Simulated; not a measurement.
# Ti3W: what a guessed cell relaxes into, part 2 of 4

The task: take a trial cell of Ti3W to zero force and stress.

DFT PBE, scalar-relativistic, plane waves, PAW. Earlier steps stand in the parts before.

## (4) Spin check on a coarse mesh

Contents of input.yaml:

```yaml
crystal:
  lattice:
    - [2.8715953457, 0.0, 0.0]
    - [-1.4357976728, 2.4868745187, 0.0]
    - [0.0, 0.0, 9.5007818868]
  atoms:
    - { symbol: Ti, position: [0.3333333333, 0.6666666667, 0.5], spin: 1.0 }
    - { symbol: Ti, position: [0.6666666667, 0.3333333333, 0.2495959796], spin: 1.0 }
    - { symbol: Ti, position: [0.6666666667, 0.3333333333, 0.7504040204], spin: 1.0 }
    - { symbol: W, position: [0.3333333333, 0.6666666667, 0.0] }
basis:
  ecutwfc: 420
kpoints:
  mp_grid: { grid: [6, 6, 2] }
hamiltonian:
  xc: pbe
scf:
  occupations: { method: gaussian, width: 0.1 }
  lower_state_search: "off"
output:
  forces: true
  stress: true
  eigenvalues: true
  populations: true
magnetization:
  spin_polarized: true
```

The run is started by

```
$ dft run input.yaml --threads 1 --pin off --max-ram 2560MiB --backend cpu --events-out ev --progress --plain --runs-dir out
```

The program printed (excerpt; [...] marks lines left out):

```text
[...]
SCF converged after 21 iterations
Magnetization: -0.0000 μB (25.0000 up, 25.0000 down)
Absolute magnetization: 0.0000 μB (∫|ρ↑−ρ↓|, with the PAW one-centre terms)
Spin contamination: 0.0000 ħ² per cell (⟨S²⟩ above its minimum at these occupations)
[...]
       -0.019534       0.000000       0.000000
        0.000000      -0.019534      -0.000000
        0.000000      -0.000000      -0.036697
  P = ⅓ Tr σ = -0.0253 GPa (-0.253 kbar)
--- Band table (eV; the first three rows and the last of 28) ---
[...]
--- Löwdin populations: 4 sites ---
  site symbol       q [e]    m [muB]
     0     Ti     11.8806    -0.0000
     1     Ti     11.7859    -0.0000
     2     Ti     11.7859    -0.0000
     3      W     14.0182    -0.0000
  spilling = 0.010587 (of n_electrons = 50.000000)
```

Wall time 16 s (1 thread of Arm Neoverse V1, shared host); peak memory 0.32 GiB.

Per atom:

| atom | Löwdin electrons |
| --- | --- |
| Ti1 | 11.88 |
| Ti2 | 11.79 |
| Ti3 | 11.79 |
| W4 | 14.02 |

The Löwdin counts miss 0.53 of the 50 electrons, which the atomic orbitals do not span, so they are no charges.

The same cell is solved with trial moments on Ti. The largest site moment that stays is 0.00 μB and the cell's total 0.00 μB. The workflow keeps spin only above 0.25 μB on a site, so the next run goes without spin.

[end of part 2 of 4]
